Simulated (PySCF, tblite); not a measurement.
# C₅H₁₀O₂: Lewis adducts, NMR shifts

Aim: compute the Lewis adducts, NMR shifts of C₅H₁₀O₂ (`CCCC(=O)OC`).

Computed with tblite 0.8.0 and PySCF 2.14.0 and routines of our own; the level stands in each step. Atoms count from 0.

## Step 1: The starting structure

17 atoms, charge 0, multiplicity 1; geometry from: start built from the parent or by distance geometry.

## Step 2: Geometry optimisation with GFN2-xTB

The job: settings as JSON, then the geometry in Å.

```
{"job": {"kind": "relax", "xc": "GFN2-xTB", "basis": "xTB"}, "charge": 0, "multiplicity": 1}
C     -2.850100     0.084800    -0.080100
C     -1.522100     0.548200     0.424600
C     -0.364400    -0.326800    -0.112300
C      0.967500     0.133400     0.377300
O      1.168900     1.040100     1.182300
O      1.925700    -0.682900    -0.145500
C      3.261100    -0.345800     0.274500
H     -3.060200    -0.937700     0.212400
H     -3.651100     0.712500     0.339900
H     -2.919900     0.163100    -1.160700
H     -1.517400     0.483700     1.536100
H     -1.359100     1.584300     0.180700
H     -0.383100    -0.244500    -1.192200
H     -0.526500    -1.367400     0.163300
H      3.512500     0.682400    -0.023900
H      3.350000    -0.462100     1.391000
H      3.954200    -1.041100    -0.193800
```

Command:

```bash
> OMP_NUM_THREADS=1 python redox_run.py task.json out
```

One launch serves the whole session: the jobs run in the order shown.

The log of the run:

```text
step      E/eV     max force
  0    -651.51498    2.384
  1    -651.60595    2.615
  2    -651.64573    0.534
  3    -651.65515    0.219
  4    -651.65911    0.168
  5    -651.66196    0.138
  6    -651.66421    0.131
  7    -651.66524    0.080
  8    -651.66575    0.040
  9    -651.66601    0.038
 10    -651.66615    0.038
 11    -651.66624    0.029
 12    -651.66634    0.034
 13    -651.66642    0.031
 14    -651.66647    0.022
 15    -651.66651    0.017
 16    -651.66655    0.013
 17    -651.66657    0.012
 18    -651.66658    0.006
```

Step by step:

```
step  energy from step 0 (eV)  largest force (eV/Å)
   0                   0.0000                2.3845
   1                  -0.0910                2.6148
   2                  -0.1307                0.5344
   3                  -0.1402                0.2191
   4                  -0.1441                0.1678
   5                  -0.1470                0.1380
   6                  -0.1492                0.1312
   7                  -0.1503                0.0804
   8                  -0.1508                0.0400
   9                  -0.1510                0.0375
  10                  -0.1512                0.0383
  11                  -0.1513                0.0295
  12                  -0.1514                0.0345
  13                  -0.1514                0.0315
  14                  -0.1515                0.0219
  15                  -0.1515                0.0167
  16                  -0.1516                0.0132
  17                  -0.1516                0.0117
  18                  -0.1516                0.0063
```

Close pairs (by a distance rule), those that changed most:

```
  bond  before (Å)  after (Å)  change (Å)
C6–H15       1.126      1.092      -0.034
 C0–C1       1.494      1.523      +0.028
 C3–O4       1.229      1.201      -0.028
C1–H10       1.113      1.091      -0.022
 C1–C2       1.547      1.526      -0.022
 C3–O5       1.363      1.342      -0.021
 O5–C6       1.440      1.421      -0.019
 C2–C3       1.492      1.510      +0.018
```

The final coordinates are the input of the step that follows.

## Step 3: Infrared spectrum with GFN2-xTB

The job: settings as JSON, then the geometry in Å.

```
{"job": {"kind": "ir", "xc": "GFN2-xTB", "basis": "xTB"}, "charge": 0, "multiplicity": 1}
C     -2.872278     0.089430    -0.074711
C     -1.515292     0.542582     0.447091
C     -0.386670    -0.315101    -0.116701
C      0.965978     0.119371     0.394063
O      1.175065     1.023656     1.156945
O      1.937537    -0.650552    -0.121246
C      3.262956    -0.342270     0.288413
H     -3.065283    -0.943740     0.206414
H     -3.664561     0.709741     0.336412
H     -2.908596     0.161676    -1.159743
H     -1.495351     0.483953     1.536416
H     -1.340688     1.584498     0.174495
H     -0.366697    -0.262331    -1.207544
H     -0.526776    -1.364428     0.152866
H      3.520386     0.679539     0.001883
H      3.355216    -0.436299     1.372341
H      3.911059    -1.055664    -0.213934
```

The log of the run:

```text
mode    cm-1     km/mol
  1       7.6      0.13
  2      60.9      0.10
  3      68.5      0.01
  4     136.3      1.39
  5     182.2      8.37
  6     232.3      0.14
  7     280.3     15.29
  8     335.5      1.65
  9     420.9      0.63
 10     568.5     11.99
 11     683.0      7.67
 12     776.6     26.64
 13     885.5      3.38
 14     912.6     11.19
 15     950.9     21.62
 16    1031.1      5.48
 17    1070.9     11.11
 18    1090.2     18.22
 19    1124.4      1.42
 20    1135.6      3.75
 21    1145.6    217.23
 22    1159.4    115.83
 23    1210.5      0.15
 24    1263.5      0.02
 25    1275.9     62.75
 26    1355.4     20.43
 27    1387.4      8.71
 28    1416.7      1.87
 29    1442.1     13.71
 30    1442.9      7.02
 31    1465.0      4.32
 32    1495.6      0.55
 33    1504.1      3.54
 34    1505.2      2.12
 35    1783.5    405.58
 36    2964.3      6.89
 37    2975.5     16.11
 38    2980.9      8.35
 39    2987.5     17.42
 40    2991.8     27.80
 41    3005.3     19.74
 42    3031.0     57.82
 43    3034.7     45.18
 44    3043.6     10.76
 45    3046.0     33.83
ZPE 376.030  H(298)-E 402.287  G(298)-E 286.759 kJ/mol  S 387.48 J/(mol K)
```

The strongest bands and the atoms that carry them (share of the mass-weighted mode):

```
cm⁻¹  km/mol                                  atoms
1146   217.2    C3 33 %, O5 21 %, C6 14 %, H16 13 %
1159   115.8             O5 23 %, H16 18 %, C3 12 %
1276    62.8  C2 20 %, H12 17 %, H13 17 %, H11 11 %
1784   405.6                       C3 63 %, O4 36 %
2992    27.8                     H10 42 %, H11 41 %
3031    57.8                       H9 47 %, H7 40 %
3035    45.2                       H7 47 %, H9 40 %
3046    33.8                                H8 89 %
```

## Step 4: Geometry optimisation at PBE0-D3(BJ)/ma-def2-SVP

The job, as its differences from that of step 3:

```diff
@@ -1,2 +1,2 @@
-{"job": {"kind": "ir", "xc": "GFN2-xTB", "basis": "xTB"}, "charge": 0, "multiplicity": 1}
+{"job": {"xc": "PBE0", "basis": "ma-def2-SVP", "d3": "d3bj", "grid": 1, "kind": "geom"}, "charge": 0, "multiplicity": 1}
 C     -2.872278     0.089430    -0.074711
```

The log of the run:

```text
step   0  E = -346.38524054  max force = 0.014493
step   1  E = -346.38636037  max force = 0.002690
step   2  E = -346.38632336  max force = 0.003004
step   3  E = -346.38646787  max force = 0.000583
step   4  E = -346.38629732  max force = 0.001655
step   5  E = -346.38647155  max force = 0.000877
step   6  E = -346.38648582  max force = 0.000285
optimisation converged
```

It took 85 s on 1 thread of Arm Neoverse V1, shared host; peak memory 0.67 GiB.

The steps of the relaxation: (the energy doesn't fall at every step)

```
step  energy from step 0 (eV)  largest force component (eV/Å)
   0                   0.0000                          0.7453
   1                  -0.0305                          0.1383
   2                  -0.0295                          0.1545
   3                  -0.0334                          0.0300
   4                  -0.0288                          0.0851
   5                  -0.0335                          0.0451
   6                  -0.0339                          0.0147
```

Close pairs (by a distance rule), those that changed most:

```
  bond  before (Å)  after (Å)  change (Å)
 C0–H7       1.088      1.102      +0.014
 C0–H9       1.088      1.102      +0.014
 C0–H8       1.087      1.100      +0.013
C2–H12       1.092      1.104      +0.012
C2–H13       1.092      1.103      +0.011
C1–H10       1.091      1.102      +0.011
C1–H11       1.091      1.102      +0.010
C6–H16       1.087      1.096      +0.009
```

The next job starts from the end point, and lists it.

```
                         at the end point                value
rotational constants (GHz, main isotopes)  8.428, 1.200, 1.079
                        dipole moment (D)                 1.70
```

## Step 5: Single point (C5H10O2): wB97X-D3(BJ)/ma-def2-SVP

Geometry: PBE0-D3(BJ)/ma-def2-SVP.

The job: settings as JSON, then the geometry in Å.

```
{"job": {"kind": "sp", "xc": "wB97X", "basis": "ma-def2-SVP", "d3": "d3bj", "grid": 2}, "charge": 0, "multiplicity": 1}
C     -2.877333     0.111969    -0.090946
C     -1.519102     0.554765     0.428694
C     -0.382814    -0.298041    -0.108065
C      0.975692     0.132560     0.374535
O      1.205931     1.099386     1.055757
O      1.932585    -0.701979    -0.054152
C      3.260483    -0.389547     0.332687
H     -3.096379    -0.931143     0.188325
H     -3.684544     0.739208     0.315418
H     -2.929458     0.176283    -1.189673
H     -1.503919     0.522191     1.529949
H     -1.333644     1.607934     0.164536
H     -0.358625    -0.281948    -1.211761
H     -0.512584    -1.360555     0.158859
H      3.533973     0.625415     0.009461
H      3.372750    -0.450385     1.425252
H      3.904239    -1.130333    -0.155043
```

The log of the run:

```text
coarse grid: 13808 points
cycle   1  E = -346.6910376865  dE =  1.094e+00  |g| = 8.713e-01  |ddm| = 4.531e+00
cycle   2  E = -346.6335885970  dE =  5.745e-02  |g| = 1.102e+00  |ddm| = 2.356e+00
cycle   3  E = -346.8467521377  dE = -2.132e-01  |g| = 1.113e-01  |ddm| = 1.321e+00
cycle   4  E = -346.8485970232  dE = -1.845e-03  |g| = 6.015e-02  |ddm| = 1.695e-01
cycle   5  E = -346.8492792130  dE = -6.822e-04  |g| = 9.301e-03  |ddm| = 6.972e-02
cycle   6  E = -346.8493036205  dE = -2.441e-05  |g| = 3.093e-03  |ddm| = 1.929e-02
cycle   7  E = -346.8493070552  dE = -3.435e-06  |g| = 9.110e-04  |ddm| = 9.067e-03
final grid: 132176 points
cycle   8  E = -346.9105576968  dE = -2.744e-05  |g| = 7.180e-03  |ddm| = 5.025e-02
cycle   9  E = -346.9105568987  dE =  7.981e-07  |g| = 7.803e-03  |ddm| = 1.309e-02
cycle  10  E = -346.9105674341  dE = -1.054e-05  |g| = 4.332e-04  |ddm| = 6.685e-03
cycle  11  E = -346.9105674637  dE = -2.954e-08  |g| = 2.820e-04  |ddm| = 8.397e-04
cycle  12  E = -346.9105674780  dE = -1.434e-08  |g| = 8.190e-05  |ddm| = 4.650e-04
cycle  13  E = -346.9105674794  dE = -1.411e-09  |g| = 1.133e-05  |ddm| = 9.536e-05
converged SCF energy = -346.9105674794
```

It took 9.5 s on 1 thread of Arm Neoverse V1, shared host; peak memory 0.88 GiB.

## Step 6: Relaxing the molecule with GFN2-xTB

This step treats C₅H₁₁O₂−, `CCC[C@@H]([O-])OC`.

The job: settings as JSON, then the geometry in Å.

```
{"job": {"kind": "relax", "xc": "GFN2-xTB", "basis": "xTB"}, "charge": -1, "multiplicity": 1}
C     -2.861100     0.105900    -0.096200
C     -1.529800     0.563400     0.405700
C     -0.365400    -0.305700    -0.104900
C      0.973200     0.147200     0.353900
O      1.202700     1.095500     1.067100
O      1.921600    -0.703700    -0.062900
C      3.260900    -0.383700     0.321700
H     -3.084900    -0.922100     0.193300
H     -3.675500     0.732400     0.314200
H     -2.938800     0.173600    -1.184400
H     -1.510800     0.518200     1.523100
H     -1.342100     1.601200     0.164400
H     -0.369800    -0.279600    -1.195200
H     -0.505200    -1.362500     0.150000
H      3.526500     0.642300     0.010000
H      3.366400    -0.448500     1.446300
H      3.905400    -1.124200    -0.152000
H      1.227300     0.741300    -0.504100
```

The log of the run:

```text
step      E/eV     max force
  0    -666.41864   11.889
  1    -668.72908    5.015
  2    -669.33439    2.415
  3    -669.67936    1.722
  4    -669.77276    0.946
  5    -669.86825    0.606
  6    -669.90073    0.467
  7    -669.92506    0.500
  8    -669.94359    0.441
  9    -669.95970    0.392
 10    -669.96804    0.279
 11    -669.97354    0.180
 12    -669.97758    0.200
 13    -669.98112    0.221
 14    -669.98424    0.211
 15    -669.98672    0.128
 16    -669.98868    0.113
 17    -669.99063    0.133
 18    -669.99316    0.213
 19    -669.99647    0.231
 20    -670.00034    0.181
 21    -670.00456    0.187
 22    -670.00947    0.216
 23    -670.01567    0.322
 24    -670.02289    0.322
 25    -670.02986    0.199
 26    -670.03592    0.185
 27    -670.04152    0.188
 28    -670.04758    0.232
 29    -670.05485    0.364
 30    -670.06137    0.392
 31    -670.06897    0.411
 32    -670.07855    0.191
 33    -670.08573    0.151
 34    -670.09095    0.152
 35    -670.09646    0.164
 36    -670.10013    0.121
 37    -670.10267    0.120
 38    -670.10459    0.116
 39    -670.10622    0.101
 40    -670.10816    0.068
 41    -670.10896    0.073
 42    -670.10985    0.073
 43    -670.11064    0.073
 44    -670.11185    0.078
 45    -670.11319    0.092
 46    -670.11433    0.066
 47    -670.11514    0.064
 48    -670.11583    0.056
 49    -670.11655    0.067
 50    -670.11740    0.077
 51    -670.11830    0.072
 52    -670.11919    0.083
 53    -670.12004    0.066
 54    -670.12092    0.062
 55    -670.12174    0.055
 56    -670.12262    0.051
 57    -670.12301    0.053
 58    -670.12357    0.045
 59    -670.12420    0.049
 60    -670.12487    0.051
 61    -670.12538    0.042
 62    -670.12579    0.047
 63    -670.12618    0.045
 64    -670.12653    0.032
 65    -670.12675    0.026
 66    -670.12685    0.021
 67    -670.12692    0.017
 68    -670.12701    0.022
 69    -670.12713    0.027
 70    -670.12725    0.026
 71    -670.12734    0.024
 72    -670.12743    0.018
 73    -670.12753    0.022
 74    -670.12763    0.026
 75    -670.12772    0.025
 76    -670.12782    0.029
 77    -670.12796    0.034
 78    -670.12815    0.038
 79    -670.12838    0.038
 80    -670.12862    0.041
 81    -670.12884    0.037
 82    -670.12904    0.035
 83    -670.12925    0.037
 84    -670.12949    0.039
 85    -670.12974    0.035
 86    -670.12996    0.038
 87    -670.13015    0.032
 88    -670.13034    0.044
 89    -670.13056    0.038
 90    -670.13083    0.048
 91    -670.13120    0.053
 92    -670.13165    0.067
 93    -670.13235    0.063
 94    -670.13267    0.117
 95    -670.13371    0.053
 96    -670.13417    0.051
 97    -670.13482    0.060
 98    -670.13510    0.045
 99    -670.13557    0.075
100    -670.13589    0.034
101    -670.13618    0.043
102    -670.13649    0.039
103    -670.13686    0.050
104    -670.13724    0.048
105    -670.13764    0.066
106    -670.13766    0.103
107    -670.13834    0.042
108    -670.13870    0.042
109    -670.13997    0.074
110    -670.14092    0.092
111    -670.14297    0.095
112    -670.14268    0.290
113    -670.14558    0.115
114    -670.14639    0.069
115    -670.14796    0.109
116    -670.14868    0.082
117    -670.14930    0.055
118    -670.14985    0.038
119    -670.15007    0.032
120    -670.15017    0.021
121    -670.15021    0.025
122    -670.15024    0.017
123    -670.15028    0.013
124    -670.15032    0.014
125    -670.15035    0.017
126    -670.15039    0.016
127    -670.15042    0.018
128    -670.15047    0.015
129    -670.15053    0.017
130    -670.15061    0.021
131    -670.15071    0.020
132    -670.15079    0.016
133    -670.15083    0.012
134    -670.15086    0.010
135    -670.15087    0.008
```

Along the way: (not every step is listed)

```
step  energy from step 0 (eV)  largest force (eV/Å)
   0                   0.0000               11.8892
   1                  -2.3104                5.0151
   2                  -2.9158                2.4152
   3                  -3.2607                1.7223
   4                  -3.3541                0.9458
   5                  -3.4496                0.6056
   6                  -3.4821                0.4667
   7                  -3.5064                0.5001
   8                  -3.5249                0.4414
  20                  -3.5817                0.1808
  32                  -3.6599                0.1908
  44                  -3.6932                0.0784
  56                  -3.7040                0.0509
  68                  -3.7084                0.0222
  80                  -3.7100                0.0411
  92                  -3.7130                0.0674
 104                  -3.7186                0.0483
 116                  -3.7300                0.0818
 128                  -3.7318                0.0149
 130                  -3.7320                0.0210
 131                  -3.7321                0.0197
 132                  -3.7322                0.0159
 133                  -3.7322                0.0124
 134                  -3.7322                0.0104
 135                  -3.7322                0.0078
```

Distances of close pairs at the start and the end, largest changes first:

```
  bond  before (Å)  after (Å)  change (Å)
 C3–O5       1.341      1.567      +0.227
 C2–C3       1.486      1.570      +0.084
C3–H17       1.074      1.136      +0.061
 C3–O4       1.209      1.267      +0.058
 O5–C6       1.430      1.380      -0.049
 C0–C1       1.495      1.526      +0.032
C6–H15       1.131      1.104      -0.027
C1–H10       1.118      1.092      -0.027
```

The next job starts from the end point, and lists it.

## Step 7: Vibrational analysis with GFN2-xTB

The job: settings as JSON, then the geometry in Å.

```
{"job": {"kind": "ir", "xc": "GFN2-xTB", "basis": "xTB"}, "charge": -1, "multiplicity": 1}
C     -2.730774    -0.211405    -0.007030
C     -1.490109     0.616348     0.316851
C     -0.204201    -0.028996    -0.175493
C      1.036740     0.824919     0.267846
O      1.254123     0.902437     1.513494
O      2.205324     0.178305    -0.552388
C      2.984925    -0.648175     0.231275
H     -2.666715    -1.191939     0.462249
H     -3.636592     0.281235     0.349566
H     -2.820464    -0.356191    -1.083515
H     -1.402310     0.753824     1.396394
H     -1.586271     1.608383    -0.135108
H     -0.206169    -0.122468    -1.264390
H     -0.097310    -1.023638     0.263992
H      4.051846    -0.459744     0.040969
H      2.758394    -0.419599     1.287586
H      2.778785    -1.717729     0.038603
H      0.971355     1.805560    -0.300957
```

The log of the run:

```text
mode    cm-1     km/mol
  1      50.9      6.34
  2      74.5      5.83
  3      88.8      2.08
  4     159.3      5.60
  5     224.3      3.16
  6     228.8      1.04
  7     317.5      3.97
  8     339.1     14.01
  9     371.0      6.87
 10     480.1     86.55
 11     577.4    141.38
 12     703.4    127.36
 13     784.8      6.06
 14     864.0     30.28
 15     921.3     35.81
 16     951.8      4.54
 17    1065.4     98.72
 18    1075.3     11.36
 19    1081.7     61.39
 20    1123.7      0.22
 21    1138.9     38.53
 22    1156.5      5.25
 23    1221.1      2.49
 24    1231.8     12.26
 25    1265.1      6.39
 26    1275.3     26.95
 27    1335.9     20.65
 28    1341.3     24.00
 29    1367.8     43.35
 30    1399.8      0.47
 31    1445.2    415.68
 32    1477.2      3.47
 33    1487.0      1.69
 34    1500.6      0.40
 35    1505.7     25.00
 36    1512.2      0.12
 37    1516.9      0.07
 38    2388.4    432.02
 39    2758.7    185.45
 40    2803.7     32.56
 41    2851.9    195.24
 42    2938.9     31.79
 43    2946.8    113.82
 44    2962.7     76.24
 45    2978.1     51.32
 46    2985.6     87.07
 47    3002.7    106.60
 48    3015.5     60.86
ZPE 396.527  H(298)-E 422.690  G(298)-E 309.347 kJ/mol  S 380.15 J/(mol K)
```

The strongest bands and the atoms that carry them (share of the mass-weighted mode):

```
cm⁻¹  km/mol                                atoms
 577   141.4  C3 28 %, O5 27 %, H13 12 %, O4 11 %
 703   127.4                     C3 61 %, O4 16 %
1445   415.7                     C3 47 %, O4 20 %
2388   432.0                             H17 95 %
2759   185.4                             H16 85 %
2852   195.2                             H14 86 %
2947   113.8                   H12 48 %, H11 43 %
3003   106.6                              H9 74 %
```

## Step 8: Geometry optimisation at PBE0-D3(BJ)/ma-def2-SVP

This step treats C5H11O2−, `CCC[C@@H]([O-])OC`.

The job, as its differences from that of step 7:

```diff
@@ -1,2 +1,2 @@
-{"job": {"kind": "ir", "xc": "GFN2-xTB", "basis": "xTB"}, "charge": -1, "multiplicity": 1}
+{"job": {"xc": "PBE0", "basis": "ma-def2-SVP", "d3": "d3bj", "grid": 1, "kind": "geom"}, "charge": -1, "multiplicity": 1}
 C     -2.730774    -0.211405    -0.007030
```

The log of the run:

```text
step   0  E = -346.97075647  max force = 0.023779
step   1  E = -346.97329885  max force = 0.003135
step   2  E = -346.97343330  max force = 0.000573
step   3  E = -346.97353204  max force = 0.001465
step   4  E = -346.97356309  max force = 0.000727
step   5  E = -346.97357598  max force = 0.000149
optimisation converged
```

Run time: 76 s. Hardware: 1 thread of Arm Neoverse V1, shared host; peak memory 0.71 GiB.

Along the way:

```
step  energy from step 0 (eV)  largest force component (eV/Å)
   0                   0.0000                          1.2228
   1                  -0.0692                          0.1612
   2                  -0.0728                          0.0295
   3                  -0.0755                          0.0753
   4                  -0.0764                          0.0374
   5                  -0.0767                          0.0077
```

Close pairs (by a distance rule), those that changed most:

```
  bond  before (Å)  after (Å)  change (Å)
 C3–O5       1.567      1.532      -0.036
 C3–O4       1.267      1.288      +0.021
 C2–C3       1.570      1.551      -0.020
 C0–H7       1.089      1.104      +0.015
 C0–H9       1.090      1.104      +0.014
C2–H12       1.093      1.107      +0.014
C2–H13       1.093      1.107      +0.014
 C0–H8       1.091      1.105      +0.014
```

The final coordinates are the input of the step that follows.

```
                         at the end point                value
  point group (found at 0.08 Å tolerance)                   C1
rotational constants (GHz, main isotopes)  5.690, 1.268, 1.161
```

(Continued in part 2 of 4.)
